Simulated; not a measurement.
# MgAs2C: how the settings move a single-point run

Aim: see which settings change the result for MgAs2C, by how much, and at what cost. The cell is built on a prototype (ordering on wurtzite) and needn't be the phase found in nature.

Method: reference: DFT, HSE06, plane waves, PAW.

## 1. The system as given

The structure is trigonal, space group P3m1 (No. 156). The conventional cell has a = 3.076 Å, b = 3.076 Å, c = 8.729 Å, α = 90.00°, β = 90.00°, γ = 120.00°. Around Mg (site symmetry 3m) lie 1 As at 2.88 Å and 6 Mg at 3.08 Å. C (site symmetry 3m) has 4 As at 1.99 to 2.00 Å as nearest neighbours. As (site symmetry 3m) has 3 C at 2.00 Å and 1 Mg at 2.88 Å as nearest neighbours. As (site symmetry 3m) has 1 C at 1.99 Å as nearest neighbours.

Coordinates:

```cif
data_structure
_symmetry_space_group_name_H-M 'P 1'
_symmetry_Int_Tables_number 1
_cell_length_a 3.0760
_cell_length_b 3.0760
_cell_length_c 8.7288
_cell_angle_alpha 90.000
_cell_angle_beta 90.000
_cell_angle_gamma 120.000
_cell_volume 71.52
loop_
_atom_site_label
_atom_site_type_symbol
_atom_site_fract_x
_atom_site_fract_y
_atom_site_fract_z
_atom_site_occupancy
Mg1 Mg 0.33333 0.66667 0.08044 1
C1 C 0.66667 0.33333 0.51544 1
As1 As 0.33333 0.66667 0.41095 1
As2 As 0.66667 0.33333 0.74317 1
```

## 2. The reference run

File input.yaml:

```yaml
crystal:
  lattice:
    - [3.0759791328, 0.0, 0.0]
    - [-1.5379895664, 2.6638760705, 0.0]
    - [0.0, 0.0, 8.7288447403]
  atoms:
    - { symbol: Mg, position: [0.3333333333, 0.6666666667, 0.0804416479] }
    - { symbol: C, position: [0.6666666667, 0.3333333333, 0.5154381519] }
    - { symbol: As, position: [0.3333333333, 0.6666666667, 0.4109542444] }
    - { symbol: As, position: [0.6666666667, 0.3333333333, 0.7431659558] }
kpoints:
  mp_grid: { grid: [6, 6, 2] }
hamiltonian:
  xc: hse06
scf:
  occupations: { method: fermi_dirac, width: 0.02 }
  n_extra_bands: 5
output:
  forces: true
  stress: true
  eigenvalues: true
```

Started as:

```
dft run input.yaml --threads 4 --pin off --max-ram 3686MiB --backend cpu --events-out ev --progress --plain --runs-dir out
```

Output, cut to the lines that bear on the results:

```text
Warning: output.stress: scf.convergence.dr2_threshold = 1e-7 eV (the SCF's general default) is looser than the 4e-10 eV advised for a printed stress (1e-10 eV for each atom of the cell: 4). What an SCF threshold leaves in a stress goes as its square root, and in the free energy as the [...]
Warning: output.stress: scf.exx.energy_threshold = 1e-6 eV is looser than the 4e-8 eV advised for a stress under a hybrid functional (1e-8 eV for each atom of the cell: 4). Every SCF of the exchange loop can meet its threshold on dr2 while the loop round them stops early: no threshold on [...]
Warning: RAYON_NUM_THREADS=4 ignored (pool sized by the plan → 4); use --threads N
scf.n_extra_bands = 5 over 22 filled bands (N_el = 44.0): the run solves 27 bands
[...]
Pseudopotentials: kind: paw
Pseudopotential: Mg, paw, valence charge 10, recommended cutoff 420 eV (normal), Mg.paw
Pseudopotential: C, paw, valence charge 4, recommended cutoff 420 eV (normal), C.paw
Pseudopotential: As, paw, valence charge 15, recommended cutoff 420 eV (normal), As.paw
Functional definition: HSE06
[...]
Crystal: 4 atoms, lattice volume = 71.524 Å³
Basis set: ecut = 420 eV, 1385 PW (Γ), exchange–correlation on 48×48×120 points (8 copies of the dense FFT grid, shifted against one another)
Bands: 27, of which v1, the nominal top of the filled ones, is band 22 counted from 1 (21 counted from 0)
Symmetry: 6 space group operations
Space group: P3m1 (ITA 156), of the structure as read, at distance tolerance 4.2e-5 Å
k-points: 14 of 72 (time reversal used)
[...]
SCF iter   1: F=—  HF=-11885.000574 eV  |F-HF|=—  |Δ(HF+E_count)|=         —  Δρ=6.44e-3  dr2=2.67e-1  ethr=1.77e-3  ⟨swp⟩=6.8  Hψ=1497  notcnv=0
[...]
Frozen-core exchange: fock
[...]
SCF 2 stopped early in 9 iterations: F = -11887.380122 eV  dr2 = 1.22e-7
[...]
hybrid outer 1: dexx = +1.070e-2 eV, tail = 1.16e-4 eV
[...]
Frozen-core exchange: fock
[...]
SCF iter   8: F=-11887.380406 eV  HF=-11887.380406 eV  |F-HF|=4.35e-10  |Δ(HF+E_count)|=   1.07e-9  Δρ=4.76e-7  dr2=5.26e-10  ethr=7.65e-12  ⟨swp⟩=3.1  Hψ=778  notcnv=0
[...]
hybrid outer 2: dexx = +5.350e-7 eV, tail = 4.61e-8 eV, Δε = 2.97e-3 eV (about 1.25e-4 eV left of the loop's levels), ΔF = 2.36e-3 eV/Å (tail 8.71e-4)
hybrid SCF converged: 2 outer / 17 inner (+13 warm-up), last move |dexx| = 5.35e-7 eV, tail = 4.61e-8 eV
Stability not checked: this state was not tested for a lower state beside it, because the functional holds exact exchange (a hybrid, or Hartree-Fock), whose exchange loop this test does not read (fock_operator; see scf.lower_state_search)
Free energy (F): -11887.380406 eV
Frozen-core exchange: fock
[...]
E sigma→0 (E₀):  -11887.376612 eV
Entropy (-TS):   -0.007589 eV (-1.897 meV/atom)
Fermi energy:    9.189535 eV
[...]
--- Forces (eV/Å), atoms counted from 1 ---
  atom   1  Mg     0.00000000    -0.00000000     0.03190451
  atom   2  C      0.00000000     0.00000000     0.04244817
  atom   3  As     0.00000000     0.00000000     0.21496869
  atom   4  As     0.00000000     0.00000000    -0.28921857
[...]
--- Stress (GPa, compression-positive) ---
       -0.257073       0.000000       0.000000
       -0.000000      -0.257073      -0.000000
       -0.000000      -0.000000      -1.784855
  P = ⅓ Tr σ = -0.7663 GPa (-7.663 kbar)
--- Band table (eV; the first three rows and the last of 14) ---
  k-point 0: bands = ["-71.9977", "-36.9056", "-36.8459", "-36.8459", "-31.3973", "-31.3973", "-31.2741", "-31.2741", "-31.2555", "-30.5032", "-30.4954", "-30.4954", "-30.4688", "-30.4688", "-10.1167", "-5.3850", "-0.3686", "4.4689", "4.9259", "6.6290", "6.6290", "12.3267", "13.0990", [...]
[...]
```

Wall time 35 s (4 threads of Arm Neoverse N1, shared host); peak memory 1.3 GiB.

## 3. Variant: mixing.ndim 2

input.yaml: that of step 2 with these lines changed.

```diff
@@ -17,2 +17,4 @@
   n_extra_bands: 5
+  mixing: { ndim: 2 }
+  max_iter: 79
 output:
```

Started as:

```
dft run input.yaml --threads 4 --pin off --max-ram 3686MiB --backend cpu --events-out ev --progress --plain --runs-dir out
```

Output, cut to the lines that bear on the results:

```text
Warning: output.stress: scf.convergence.dr2_threshold = 1e-7 eV (the SCF's general default) is looser than the 4e-10 eV advised for a printed stress (1e-10 eV for each atom of the cell: 4). What an SCF threshold leaves in a stress goes as its square root, and in the free energy as the [...]
Warning: output.stress: scf.exx.energy_threshold = 1e-6 eV is looser than the 4e-8 eV advised for a stress under a hybrid functional (1e-8 eV for each atom of the cell: 4). Every SCF of the exchange loop can meet its threshold on dr2 while the loop round them stops early: no threshold on [...]
Warning: RAYON_NUM_THREADS=4 ignored (pool sized by the plan → 4); use --threads N
scf.n_extra_bands = 5 over 22 filled bands (N_el = 44.0): the run solves 27 bands
[...]
[... 5 set-up lines as earlier in the session ...]
[...]
Crystal: 4 atoms, lattice volume = 71.524 Å³
[...]
hybrid outer 2: dexx = +5.458e-7 eV, tail = 4.64e-8 eV, Δε = 2.27e-3 eV (about 9.38e-5 eV left of the loop's levels), ΔF = 3.14e-3 eV/Å (tail 8.75e-4)
hybrid SCF converged: 2 outer / 22 inner (+22 warm-up), last move |dexx| = 5.46e-7 eV, tail = 4.64e-8 eV
Stability not checked: this state was not tested for a lower state beside it, because the functional holds exact exchange (a hybrid, or Hartree-Fock), whose exchange loop this test does not read (fock_operator; see scf.lower_state_search)
Free energy (F): -11887.380406 eV
Frozen-core exchange: fock
[...]
E sigma→0 (E₀):  -11887.376612 eV
Entropy (-TS):   -0.007589 eV (-1.897 meV/atom)
Fermi energy:    9.189545 eV
[...]
--- Forces (eV/Å), atoms counted from 1 ---
  atom   1  Mg     0.00000000    -0.00000000     0.03192769
  atom   2  C      0.00000000     0.00000000     0.04244258
  atom   3  As     0.00000000     0.00000000     0.21495407
  atom   4  As    -0.00000000     0.00000000    -0.28920441
[...]
--- Stress (GPa, compression-positive) ---
       -0.256978       0.000000       0.000000
       -0.000000      -0.256978      -0.000000
        0.000000      -0.000000      -1.784839
  P = ⅓ Tr σ = -0.7663 GPa (-7.663 kbar)
--- Band table (eV; the first three rows and the last of 14) ---
[... band rows left out ...]
[...]
```

Wall time 39 s (4 threads of Arm Neoverse N1, shared host); peak memory 1.3 GiB.

The changed mixing doesn't alter the result here (within 0.5 meV/atom). Cost: 44 SCF cycles against 30.

## 4. Side by side

```
             run     ending  energy change  pressure (GPa)  gap (eV)  force (eV/Å)  cycles  time
       reference  converged              0            -0.8      0.00          0.29      30  35 s
1: mixing.ndim 2  converged   0.0 meV/atom            -0.8      0.00          0.29      44  39 s
```

Residual by cycle in the longest SCF loop of each run; runs are numbered as in the table. The quantity is the density residual dr2, in eV.

```
cycle  reference    run 1
    1      0.267    0.267
    3    0.00879  0.00879
    5     9.8e-4  0.00116
    7     5.7e-6   2.6e-4
    9     1.0e-7   3.2e-5
   11     4.5e-9   6.1e-6
   12    8.5e-10   2.8e-6
   14          -   2.3e-7
   16          -   6.6e-8
   18          -   1.3e-8
   20          -   2.8e-9
   22          -  9.7e-10
```

**Reading.** The changed mixing doesn't alter the result here (within 0.5 meV/atom). Cost: 44 SCF cycles against 30.
